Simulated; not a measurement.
# BaSi6: the cost of one run

Computed, not measured: unnamed code, DFT, r2SCAN, no spin polarisation, plane waves, PAW.

### 1 Geometry

The structure is cubic, space group Pm-3m (No. 221). The conventional cell has a = 5.058 Å, b = 5.058 Å, c = 5.058 Å, α = 90.00°, β = 90.00°, γ = 90.00°. Around Ba (site symmetry m-3m) lie 24 Si at 3.73 Å. Si (site symmetry 4mm) is surrounded by 5 Si at 2.09 to 2.10 Å.

Coordinates:

```xyz
7
Lattice="5.0584 0.0000 0.0000 0.0000 5.0584 0.0000 0.0000 0.0000 5.0584" Properties=species:S:1:pos:R:3 pbc="T T T"
Ba    0.0000    0.0000    0.0000
Si    1.0471    2.5292    2.5292
Si    2.5292    1.0471    2.5292
Si    4.0113    2.5292    2.5292
Si    2.5292    4.0113    2.5292
Si    2.5292    2.5292    1.0471
Si    2.5292    2.5292    4.0113
```

The first density is read from a saved solution for the starting cell.

### 2 The walk to rest

The input, input.yaml:

```yaml
crystal:
  lattice:
    - [5.058438, 0.0, 0.0]
    - [0.0, 5.058438, 0.0]
    - [0.0, 0.0, 5.058438]
  atoms:
    - { symbol: Ba, position: [0.0, 0.0, 0.0] }
    - { symbol: Si, position: [0.207, 0.5, 0.5] }
    - { symbol: Si, position: [0.5, 0.207, 0.5] }
    - { symbol: Si, position: [0.793, 0.5, 0.5] }
    - { symbol: Si, position: [0.5, 0.793, 0.5] }
    - { symbol: Si, position: [0.5, 0.5, 0.207] }
    - { symbol: Si, position: [0.5, 0.5, 0.793] }
  symmetry: { tolerance: 0.0003 }
kpoints:
  mp_grid: { grid: [7, 7, 7], shift: [0, 0, 0] }
magnetization:
  spin_polarized: false
scf:
  occupations: { method: fermi_dirac }
  lower_state_search: "off"
hamiltonian:
  pseudopotentials: { kind: paw }
  xc: r2scan
basis:
  ecutwfc: 500
  fft_grid_basis: typed
relax:
  max_steps: 60
output:
  forces: true
  stress: true
  eigenvalues: true
  bader: true
  populations: true
  elf: true
  write_potential: true
  volumetric_format: npy
  dos:
    e_range: [-12, 8]
    de: 0.05
    projected: { site_lists: { Ba: [Ba], Si: [Si] } }
checkpoint:
  read: saved_state
```

Started as:

```bash
$ dft run input.yaml --threads 2 --pin off --max-ram 2560MiB --backend cpu --events-out ev --progress --plain --runs-dir out
```

**Question.** How long does this run take on 2 threads of Arm Neoverse V2, shared host, and how much memory does it need?

About 95 s, with a peak of 0.72 GiB.
